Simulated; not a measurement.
This script for a rigid scan of one bond length of BFH₄OSi, SMILES O[SiH2]BF with the program's Python interface holds a mistake.

The script, `scan.py`:
```python
"""Stretching a bond of BFH4OSi, the rest held rigid."""

import dft as az
from ase import Atoms
import numpy as np


def main() -> None:
    atoms = Atoms(["O", "Si", "B", "F", "H", "H", "H", "H"], positions=[
        (-1.1007, 0.804, -1.1432),
        (0.0652, 0.6941, 0.0438),
        (0.5058, -1.1714, 0.2481),
        (1.9669, -1.5999, 0.0131),
        (-1.9576, 0.4514, -0.7583),
        (-0.4281, 1.2452, 1.3211),
        (1.2866, 1.4555, -0.3657),
        (-0.2458, -1.936, 0.5852),
    ])
    geometry = az.Crystal.molecule_from_ase(atoms)

    symbols = [site.symbol for site in geometry.cartesian_sites]
    start = np.array([site.position_ang for site in geometry.cartesian_sites])
    axis = (start[7] - start[2]) / np.linalg.norm(start[7] - start[2])
    moving = [7]
    lengths, energies = [0.989, 1.034, 1.079, 1.124, 1.169, 1.214, 1.259, 1.326], []
    for length in lengths:
        xyz = start.copy()
        xyz[moving] += (length - np.linalg.norm(start[7] - start[2])) * axis
        point = az.Crystal.molecule()
        for symbol, place in zip(symbols, xyz):
            point = point.atom(symbol, place.tolist())
        setup = point.calculation()
        setup = setup.basis(gaussian="6-31G*")
        setup = setup.functional("hf")
        setup = setup.spin("collinear", total=4)
        data = setup.run().report
        energies.append(data["free_energy_ev"])
        print(f"r = {length:6.3f} A  E = {energies[-1]:.5f} eV  <S^2> = {abs(data['mean_field']['state']['spin_squared']):.3f}")

    # quartic fit about the minimum
    fit = np.polynomial.Polynomial.fit(lengths, np.array(energies) - min(energies), 4).convert()
    roots = [r.real for r in fit.deriv().roots() if abs(r.imag) < 1e-9 and fit.deriv(2)(r.real) > 0]
    r_e = min(roots, key=lambda r: abs(r - lengths[int(np.argmin(energies))]))
    print(f"minimum of the fit at {r_e:.4f} A, force constant {fit.deriv(2)(r_e):.2f} eV/A^2")


if __name__ == "__main__":
    main()
```

Output of `python scan.py`:
```text
r =  0.989 A  E = -13328.75184 eV  <S^2> = 6.014
r =  1.034 A  E = -13329.07991 eV  <S^2> = 6.014
r =  1.079 A  E = -13329.29643 eV  <S^2> = 6.014
r =  1.124 A  E = -13329.42376 eV  <S^2> = 6.014
r =  1.169 A  E = -13329.48024 eV  <S^2> = 6.015
r =  1.214 A  E = -13329.48110 eV  <S^2> = 6.015
r =  1.259 A  E = -13329.43929 eV  <S^2> = 6.016
r =  1.326 A  E = -13329.32223 eV  <S^2> = 6.018
minimum of the fit at 1.1917 A, force constant 23.77 eV/A^2
```

The script ran to its end, but the result can't be trusted. Why?

The fault: the spin state is higher than the ground state's. The change:

```diff
--- before
+++ after
@@ -34,3 +34,2 @@
         setup = setup.functional("hf")
-        setup = setup.spin("collinear", total=4)
         data = setup.run().report
```

After the fix:

```console
$ python scan.py
r =  0.989 A  E = -13339.78055 eV  <S^2> = 0.000
r =  1.034 A  E = -13340.10978 eV  <S^2> = 0.000
r =  1.079 A  E = -13340.32618 eV  <S^2> = 0.000
r =  1.124 A  E = -13340.45171 eV  <S^2> = 0.000
r =  1.169 A  E = -13340.50415 eV  <S^2> = 0.000
r =  1.214 A  E = -13340.49795 eV  <S^2> = 0.000
r =  1.259 A  E = -13340.44486 eV  <S^2> = 0.000
r =  1.326 A  E = -13340.29922 eV  <S^2> = 0.000
minimum of the fit at 1.1857 A, force constant 26.36 eV/A^2
```

What to keep in mind:
- Total energies depend on the basis set; only differences at equal settings carry meaning.
- The rest of the molecule is held rigid at a force-field or estimated start geometry, and the basis set is modest; single-reference methods fail as a bond breaks.
- Hartree-Fock leaves correlation out, so bond, atomisation and ionisation energies come out well too low.
- The orbitals are restricted, so S² is zero by construction.
- The whole script took 4.7 s on 1 thread of Arm Neoverse V1 (shared host), peak memory 0.18 GiB.
